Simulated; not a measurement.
**Si, 8 atoms: a single-point run on a GPU**

Aim: the ground state of Si in a cell of 8 atoms at the typed geometry, and what it costs in time.

Method: run time, single point, PBE, PAW, in the program early development.

**1. The system as given**

Symmetry: P1, No. 1, triclinic system. Conventional cell: a = 5.431 Å, b = 5.431 Å, c = 5.431 Å, α = 90.00°, β = 90.00°, γ = 90.00°. Si (site symmetry 1) is surrounded by 4 Si at 2.35 to 2.38 Å. Si (site symmetry 1) has 4 Si at 2.29 to 2.38 Å as nearest neighbours. Si (site symmetry 1) has 4 Si at 2.28 to 2.43 Å as nearest neighbours. Around Si (site symmetry 1) lie 4 Si at 2.32 to 2.38 Å. Si (site symmetry 1) has 4 Si at 2.29 to 2.43 Å as nearest neighbours. Si (site symmetry 1) has 4 Si at 2.28 to 2.38 Å as nearest neighbours. Si (site symmetry 1) has 4 Si at 2.35 to 2.40 Å as nearest neighbours.

Cell or atoms stand a little off a more symmetric structure (Fd-3m at a tolerance of 0.3 Å), so results at this geometry aren't those of that ideal crystal.

Coordinates:

```xyz
8
Lattice="5.4310 0.0000 0.0000 0.0000 5.4310 0.0000 0.0000 0.0000 5.4310" Properties=species:S:1:pos:R:3 pbc="T T T"
Si    0.0554   -0.0001    0.0005
Si    0.0005    2.6606    2.7146
Si    2.7157   -0.0008    2.7967
Si    2.7163    2.7163   -0.0008
Si    1.3568    1.4115    1.3585
Si    1.3567    4.0727    4.0181
Si    4.1268    1.3578    4.0726
Si    4.0731    4.0738    1.3582
```

**2. The calculation**

Input file input.yaml:

```yaml
crystal:
  lattice:
    - [5.431, 0.0, 0.0]
    - [0.0, 5.431, 0.0]
    - [0.0, 0.0, 5.431]
  atoms:
    - { symbol: Si, position: [0.010192, -1.7e-05, 8.8e-05] }
    - { symbol: Si, position: [9.4e-05, 0.489886, 0.499831] }
    - { symbol: Si, position: [0.500041, -0.000151, 0.514953] }
    - { symbol: Si, position: [0.500156, 0.500149, -0.000153] }
    - { symbol: Si, position: [0.249833, 0.259889, 0.250131] }
    - { symbol: Si, position: [0.24981, 0.74989, 0.739843] }
    - { symbol: Si, position: [0.759851, 0.250009, 0.749873] }
    - { symbol: Si, position: [0.749964, 0.750093, 0.250089] }
basis:
  precision: f64
  xc_grid: 1
kpoints:
  mp_grid: { grid: [1, 1, 1] }
hamiltonian:
  xc: pbe
  dispersion: none
  pseudopotentials: { kind: paw }
scf:
  n_bands: 20
  max_iter: 60
  eigensolver:
    mixed_precision: false
    kind:
      support_functions: { accuracy: low, density_matrix: { truncated: {} } }
  occupations: { method: fixed }
  convergence: { dr2_threshold: "1.000e-11 eV" }
output:
  forces: true
```

On the command line:

```
$ dft run input --backend cuda --devices 0, --threads 11 --events-out ev
```

The run wrote its events to ev, one JSON record a line, each with the seconds since the start. This is an excerpt: events on set-up of hardware, phases and memory, routine notices, empty fields, the tables of k points, levels and occupations and some bookkeeping fields are left out, and numbers are rounded. Long arrays show their count and first entries.

ev:

```text
{"event":"deck_notice","wall_s":0.001,"data":{"kind":"symmetry_auto_disabled","severity":"warning","detail":"scf.eigensolver.kind.support_functions: disabling space-group detection — the functions' gradient is summed over unrotated k-points, so no spatial operation reduces the k-mesh or symmetrises the density; time reversal is kept, so that k and −k are solved as one point where they differ and the mesh holds both, and exact exchange and, on two spinor components, a DFT+U term hold to it where the run has them: on two comp [...]"}}
[... left out: 1 deck_notice ...]
{"event":"step_started","wall_s":0.001,"data":{"kind":"scf"}}
{"event":"scf_started","wall_s":0.314,"data":{"index":0,"role":"production"}}
{"event":"setup","wall_s":0.341,"data":{"n_atoms":8,"n_el":32.0,"n_k":1,"n_k_mesh":1,"folded_by_time_reversal":false,"n_antiunitary_ops":0,"initial_density":"atomic_superposition","n_pw_gamma":3119,"k_batch":1,"species":[{"symbol":"Si","nonlocal_form":{"tabulated_projectors":{"radial_projectors":[{"l":0,"count":2},{"l":1,"count":2},{"l":2,"count":1}]}}}],"paw_one_centre_angular_grids":[{"symbol":"Si","lebedev_points":110}],"projector_cells":{"n_cells":1,"n_pools":1,"resident_cells":1,"residency":"resident"},"max_iter":60,"dr2_threshold_ev":1e-11,"energy_gate_ev":0.00048,"density_gate_e_per_ang3":0.0001,"memory":{"phase":"scf loop","residency_gib":1.2053,"carriers":[{"label":"plane-wave basis","size_gib":0.002839,"class":"derived"},{"label":"ion tables","size_gib":0.009574,"class":"derived"},{"label":"hartree kernel","size_gib":0.0004768,"class":"de [...]
{"event":"scf_iter","wall_s":0.442,"data":{"iter":1,"output_side_evaluated":false,"harris_foulkes_ev":-5075.602446,"e_count_term_ev":0.0,"delta":0.05427,"dr2_ev":4.372312,"dr2_onsite_ev":0.121127,"dr2_onsite_gated":true,"dr2_pauli_tau_gated":false,"ethr_ev":0.1,"mixer_reset":false,"diag":{"n_sweeps_mean":0.0,"n_hpsi":0,"n_hpsi_hi":0,"max_res_ev":0.0,"ethr_eff_ev":0.0,"notcnv":0,"deferred":0,"dependent":0,"truncated":0,"double_width_solves":0,"n_k_pools":1,"n_density_pools":1,"spin_down_copied":false,"spin_state_trial":false,"n_support_function_resets":0,"support_functions_may_miss_state":false}}}
{"event":"scf_iter","wall_s":0.581,"data":{"iter":2,"output_side_evaluated":false,"harris_foulkes_ev":-5076.434093,"e_count_term_ev":0.0,"abs_delta_harris_foulkes_plus_count_term_ev":0.831648,"delta":0.029,"dr2_ev":1.675513,"dr2_onsite_ev":0.01147,"dr2_onsite_gated":true,"dr2_pauli_tau_gated":false,"band_drift_ev":0.343443,"ethr_ev":0.01366,"mixer_reset":false,"diag":{"n_sweeps_mean":0.0,"n_hpsi":0,"n_hpsi_hi":0,"max_res_ev":0.0,"ethr_eff_ev":0.0,"notcnv":0,"deferred":0,"dependent":0,"truncated":0,"double_width_solves":0,"n_k_pools":1,"n_density_pools":1,"spin_down_copied":false,"support_steps":{"n_steps":3,"shortest_length":0.409738,"longest_length":1.057456,"is_cut":false,"foretold_gain_ev":2.447156,"band_energy_fall_ev":1.751546,"band_residual_ev":0.01,"are_bands_solved":false,"first_gain_ev":2.319576,"worst_tile_gain_ev":0.08129,"damping":0.005 [...]
{"event":"scf_iter","wall_s":0.677,"data":{"iter":3,"output_side_evaluated":false,"harris_foulkes_ev":-5076.120452,"e_count_term_ev":0.0,"abs_delta_harris_foulkes_plus_count_term_ev":0.313642,"delta":0.01161,"dr2_ev":0.373089,"dr2_onsite_ev":0.0001778,"dr2_onsite_gated":true,"dr2_pauli_tau_gated":false,"band_drift_ev":2.911316,"ethr_ev":0.005236,"mixer_reset":false,"diag":{"n_sweeps_mean":0.0,"n_hpsi":0,"n_hpsi_hi":0,"max_res_ev":0.0,"ethr_eff_ev":0.0,"notcnv":0,"deferred":0,"dependent":0,"truncated":0,"double_width_solves":0,"n_k_pools":1,"n_density_pools":1,"spin_down_copied":false,"support_steps":{"n_steps":2,"shortest_length":0.582639,"longest_length":0.839288,"is_cut":false,"foretold_gain_ev":0.107744,"band_energy_fall_ev":0.0583,"band_residual_ev":0.01,"are_bands_solved":false,"first_gain_ev":0.08096,"worst_tile_gain_ev":0.00278,"damping":0.0 [...]
{"event":"scf_iter","wall_s":0.758,"data":{"iter":4,"output_side_evaluated":false,"harris_foulkes_ev":-5076.11653,"e_count_term_ev":0.0,"abs_delta_harris_foulkes_plus_count_term_ev":0.003921,"delta":0.00261,"dr2_ev":0.01555,"dr2_onsite_ev":3.229e-05,"dr2_onsite_gated":true,"dr2_pauli_tau_gated":false,"band_drift_ev":0.243151,"ethr_ev":0.001166,"mixer_reset":false,"diag":{"n_sweeps_mean":0.0,"n_hpsi":0,"n_hpsi_hi":0,"max_res_ev":0.0,"ethr_eff_ev":0.0,"notcnv":0,"deferred":0,"dependent":0,"truncated":0,"double_width_solves":0,"n_k_pools":1,"n_density_pools":1,"spin_down_copied":false,"support_steps":{"n_steps":2,"shortest_length":0.630754,"longest_length":0.753164,"is_cut":false,"foretold_gain_ev":0.03068,"band_energy_fall_ev":0.02984,"band_residual_ev":0.01,"are_bands_solved":false,"first_gain_ev":0.02895,"worst_tile_gain_ev":0.0009248,"chebyshev_bo [...]
{"event":"scf_iter","wall_s":0.864,"data":{"iter":5,"output_side_evaluated":false,"harris_foulkes_ev":-5076.148743,"e_count_term_ev":0.0,"abs_delta_harris_foulkes_plus_count_term_ev":0.03221,"delta":0.000932,"dr2_ev":0.0009839,"dr2_onsite_ev":1.78e-06,"dr2_onsite_gated":true,"dr2_pauli_tau_gated":false,"band_drift_ev":0.04475,"ethr_ev":4.859e-05,"mixer_reset":false,"diag":{"n_sweeps_mean":0.0,"n_hpsi":0,"n_hpsi_hi":0,"max_res_ev":0.0,"ethr_eff_ev":0.0,"notcnv":0,"deferred":0,"dependent":0,"truncated":0,"double_width_solves":0,"n_k_pools":1,"n_density_pools":1,"spin_down_copied":false,"support_steps":{"n_steps":2,"shortest_length":0.409586,"longest_length":1.196952,"is_cut":false,"foretold_gain_ev":0.01484,"band_energy_fall_ev":0.01264,"band_residual_ev":0.01,"are_bands_solved":false,"first_gain_ev":0.01226,"worst_tile_gain_ev":0.0002674,"chebyshev_ [...]
{"event":"scf_iter","wall_s":0.985,"data":{"iter":6,"output_side_evaluated":false,"harris_foulkes_ev":-5076.156527,"e_count_term_ev":0.0,"abs_delta_harris_foulkes_plus_count_term_ev":0.007784,"delta":0.001186,"dr2_ev":0.002681,"dr2_onsite_ev":4.833e-06,"dr2_onsite_gated":true,"dr2_pauli_tau_gated":false,"band_drift_ev":0.141537,"ethr_ev":3.075e-06,"mixer_reset":false,"diag":{"n_sweeps_mean":0.0,"n_hpsi":0,"n_hpsi_hi":0,"max_res_ev":0.0,"ethr_eff_ev":0.0,"notcnv":0,"deferred":0,"dependent":0,"truncated":0,"double_width_solves":0,"n_k_pools":1,"n_density_pools":1,"spin_down_copied":false,"support_steps":{"n_steps":4,"shortest_length":0.346057,"longest_length":1.791218,"is_cut":false,"band_energy_fall_ev":0.007196,"band_residual_ev":9.153e-05,"are_bands_solved":true,"first_gain_ev":0.003886,"worst_tile_gain_ev":9.876e-05,"chebyshev_bound":4.21613,"dam [...]
{"event":"scf_iter","wall_s":1.094,"data":{"iter":7,"output_side_evaluated":false,"harris_foulkes_ev":-5076.156059,"e_count_term_ev":0.0,"abs_delta_harris_foulkes_plus_count_term_ev":0.0004684,"delta":0.0004197,"dr2_ev":0.0002749,"dr2_onsite_ev":1.812e-07,"dr2_onsite_gated":true,"dr2_pauli_tau_gated":false,"band_drift_ev":0.04936,"ethr_ev":3.075e-06,"mixer_reset":false,"diag":{"n_sweeps_mean":0.0,"n_hpsi":0,"n_hpsi_hi":0,"max_res_ev":0.0,"ethr_eff_ev":0.0,"notcnv":0,"deferred":0,"dependent":0,"truncated":0,"double_width_solves":0,"n_k_pools":1,"n_density_pools":1,"spin_down_copied":false,"support_steps":{"n_steps":2,"shortest_length":0.764329,"longest_length":0.778547,"is_cut":false,"foretold_gain_ev":0.0005659,"band_energy_fall_ev":0.0005603,"band_residual_ev":7.541e-05,"are_bands_solved":true,"first_gain_ev":0.0005186,"worst_tile_gain_ev":2.452e- [...]
{"event":"scf_iter","wall_s":1.179,"data":{"iter":8,"output_side_evaluated":false,"harris_foulkes_ev":-5076.156574,"e_count_term_ev":0.0,"abs_delta_harris_foulkes_plus_count_term_ev":0.0005147,"delta":0.0001006,"dr2_ev":1.963e-05,"dr2_onsite_ev":7.95e-08,"dr2_onsite_gated":true,"dr2_pauli_tau_gated":false,"band_drift_ev":0.02512,"ethr_ev":8.591e-07,"mixer_reset":false,"diag":{"n_sweeps_mean":0.0,"n_hpsi":0,"n_hpsi_hi":0,"max_res_ev":0.0,"ethr_eff_ev":0.0,"notcnv":0,"deferred":0,"dependent":0,"truncated":0,"double_width_solves":0,"n_k_pools":1,"n_density_pools":1,"spin_down_copied":false,"support_steps":{"n_steps":2,"shortest_length":0.467082,"longest_length":1.372128,"is_cut":false,"foretold_gain_ev":0.0002902,"band_energy_fall_ev":0.0002916,"band_residual_ev":8.71e-05,"are_bands_solved":true,"first_gain_ev":0.0002236,"worst_tile_gain_ev":1.432e-05 [...]
[... left out: 25 scf_iter ...]
{"event":"scf_iter","wall_s":3.422,"data":{"iter":34,"output_side_evaluated":false,"harris_foulkes_ev":-5076.157122,"e_count_term_ev":0.0,"abs_delta_harris_foulkes_plus_count_term_ev":1.139e-06,"delta":5.344e-07,"dr2_ev":7.659e-10,"dr2_onsite_ev":8.429e-13,"dr2_onsite_gated":true,"dr2_pauli_tau_gated":false,"band_drift_ev":2.592e-05,"ethr_ev":9.399e-11,"mixer_reset":false,"diag":{"n_sweeps_mean":0.0,"n_hpsi":0,"n_hpsi_hi":0,"max_res_ev":0.0,"ethr_eff_ev":0.0,"notcnv":0,"deferred":0,"dependent":0,"truncated":0,"double_width_solves":0,"n_k_pools":1,"n_density_pools":1,"spin_down_copied":false,"spin_state_trial":false,"n_support_function_resets":0,"support_functions_may_miss_state":false},"gram":{"cond_inv":8.829e-06,"n_retained":7,"gain":0.485401},"realised_step":{"norm":0.826984,"residual_ratio":0.159258},"period2_ratio":1.930231}}
{"event":"scf_iter","wall_s":3.468,"data":{"iter":35,"output_side_evaluated":false,"harris_foulkes_ev":-5076.157124,"e_count_term_ev":0.0,"abs_delta_harris_foulkes_plus_count_term_ev":1.7e-06,"delta":4.981e-07,"dr2_ev":5.365e-10,"dr2_onsite_ev":9.121e-13,"dr2_onsite_gated":true,"dr2_pauli_tau_gated":false,"band_drift_ev":3.319e-06,"ethr_ev":2.394e-12,"mixer_reset":false,"diag":{"n_sweeps_mean":0.0,"n_hpsi":0,"n_hpsi_hi":0,"max_res_ev":0.0,"ethr_eff_ev":0.0,"notcnv":0,"deferred":0,"dependent":0,"truncated":0,"double_width_solves":0,"n_k_pools":1,"n_density_pools":1,"spin_down_copied":false,"spin_state_trial":false,"n_support_function_resets":0,"support_functions_may_miss_state":false},"gram":{"cond_inv":7.03e-06,"n_retained":7,"gain":0.298011},"realised_step":{"norm":0.07249,"residual_ratio":0.838369},"period2_ratio":0.952349}}
{"event":"scf_iter","wall_s":3.514,"data":{"iter":36,"output_side_evaluated":false,"harris_foulkes_ev":-5076.157123,"e_count_term_ev":0.0,"abs_delta_harris_foulkes_plus_count_term_ev":4.639e-07,"delta":1.277e-07,"dr2_ev":5.336e-11,"dr2_onsite_ev":0.0,"dr2_onsite_gated":true,"dr2_pauli_tau_gated":false,"band_drift_ev":4.401e-06,"ethr_ev":1.677e-12,"mixer_reset":false,"diag":{"n_sweeps_mean":0.0,"n_hpsi":0,"n_hpsi_hi":0,"max_res_ev":0.0,"ethr_eff_ev":0.0,"notcnv":0,"deferred":0,"dependent":0,"truncated":0,"double_width_solves":0,"n_k_pools":1,"n_density_pools":1,"spin_down_copied":false,"spin_state_trial":false,"n_support_function_resets":0,"support_functions_may_miss_state":false},"gram":{"cond_inv":2.063e-06,"n_retained":7,"gain":0.521782},"realised_step":{"norm":0.103785,"residual_ratio":0.314749},"period2_ratio":0.804965}}
{"event":"scf_iter","wall_s":3.781,"data":{"iter":37,"free_energy_ev":-5076.157122,"output_side_evaluated":true,"harris_foulkes_ev":-5076.157122,"e_count_term_ev":0.0,"abs_delta_harris_foulkes_plus_count_term_ev":1.233e-06,"delta":4.171e-08,"dr2_ev":7.877e-12,"dr2_onsite_ev":0.0,"dr2_onsite_gated":true,"dr2_pauli_tau_gated":false,"band_drift_ev":2.21e-06,"ethr_ev":1e-12,"mixer_reset":false,"diag":{"n_sweeps_mean":0.0,"n_hpsi":0,"n_hpsi_hi":0,"max_res_ev":0.0,"ethr_eff_ev":0.0,"notcnv":0,"deferred":0,"dependent":0,"truncated":0,"double_width_solves":0,"n_k_pools":1,"n_density_pools":1,"spin_down_copied":false,"spin_state_trial":false,"n_support_function_resets":0,"support_functions_may_miss_state":false}}}
{"event":"notice","wall_s":3.782,"data":{"kind":"support_levels_unresolved","severity":"warning","detail":"the levels near the Fermi level reached a residual of 9.9e-7 eV, short of the 2.5e-7 eV that the thresholds ask, on a truncated density matrix in 16-bit numbers: the density is only as exact as these levels; a run on CPUs solves them as asked"}}
[... left out: 1 notice ...]
{"event":"scf_done","wall_s":3.782,"data":{"n_iterations":37,"n_hpsi":0,"n_hpsi_bands":0,"free_energy_ev":-5076.157122,"lagrangian_ev":-5076.157122,"components":{"e_band":55.462957,"e_kinetic":346.914811,"e_local":-211.333216,"e_nonlocal":181.739135,"e_softening":-0.0006319,"e_grid_correction":-0.0002701,"e_hartree":69.187335,"e_xc":-452.814584,"e_vxc":-383.908945,"e_exx":0.0,"e_hubbard":0.0,"e_vhub":0.0,"e_paw":-4096.146664,"e_vpaw":-16.323757,"e_augmentation_tail":0.0002651,"e_vtau":0.0,"e_constraint_dc":0.0,"e_ewald":-913.704211,"e_disp":0.0,"e_smearing":0.0,"e_veff_alias":7.672e-06,"e_support_correction":-3.664e-08,"e_support_correction_error":3.778e-05,"e_penalty":0.0},"n_electrons":32.0,"fermi_energy_ev":6.717877,"magnetization_mub":0.0,"absolute_magnetization_mub":0.0,"missing_band_search":"not_applicable","greatest_one_centre_occupation":{" [...]
{"event":"finished","wall_s":3.784,"data":{"n_pw":3119,"n_kpoints":1,"n_symmetry_ops":1,"n_electrons":32.0,"fermi_energy_ev":6.717877,"magnetization_mub":0.0,"absolute_magnetization_mub":0.0,"missing_band_search":"not_applicable","greatest_one_centre_occupation":{"electrons":0.578989,"limit":2.0,"site":1,"element":"Si","l":0},"n_iterations":37,"n_hpsi":0,"n_hpsi_bands":0,"eigensolver":"support_functions","preconditioner":"Resta","mixing_algorithm":"Anderson","scf_correction_max_component_ev_ang":1.868e-05,"dielectric_reading":{"why":"another_mixer"},"following":{"outcome":"not_followed","why":"close_not_read"},"reached_outside_group":false,"stability_unexamined":"another_mixer","closed_by":"deck_thresholds","converged":true,"ns_held":false,"published_state_doubts":["missed_states_partly_searched","support_levels_unresolved"],"final_delta":4.171e-08 [...]
{"event":"device_alloc_peak","wall_s":3.793,"data":{"alloc_peak_gib":[0.238508]}}
{"event":"step_finished","wall_s":3.794,"data":{"kind":"scf"}}
```

Wall time 4.5 s (1 × NVIDIA GB300 Max-Q with 11 threads of Arm Neoverse V2 (Grace), shared host); peak host memory 1.2 GiB. Peak allocation on the GPU: 0.24 GiB.

**3. Derived from the events**

Residual in the first SCF:

pass, log10 dr2 and a bar:
```
        1        0.6 ##############################
        4       -1.8 ########################
        7       -3.6 ###################
        9       -5.0 ################
       12       -4.8 ################
       15       -6.2 #############
       18       -4.8 ################
       20       -5.0 ###############
       23       -5.0 ################
       26       -5.4 ###############
       29       -6.3 ############
       31       -7.1 ##########
       34       -9.1 #####
       37      -11.1
```

Time by stage:

| stage | seconds | share (%) |
| --- | --- | --- |
| start-up | 0.31 | 8 |
| first SCF | 3.5 | 91 |
| all after it | 0.012 | 0 |

**4. Results**

| quantity | value |
| --- | --- |
| time per pass of the first SCF | 0.094 s |
| free energy | -5076.1571 eV (-634.5196 eV/atom) |
| electrons solved for | 32 |
| SCF passes in all | 37 |
| largest force | 1.181 eV/Å |
| wall time | 4.5 s (1 × NVIDIA GB300 Max-Q with 11 threads of Arm Neoverse V2 (Grace), shared host) |

The largest share of the engine's clock (91 %) was the first SCF. The geometry is not relaxed: force components reach 0.95 eV/Å. The k sampling stands for a supercell only 5 Å thick at its thinnest, so the values belong to these settings.
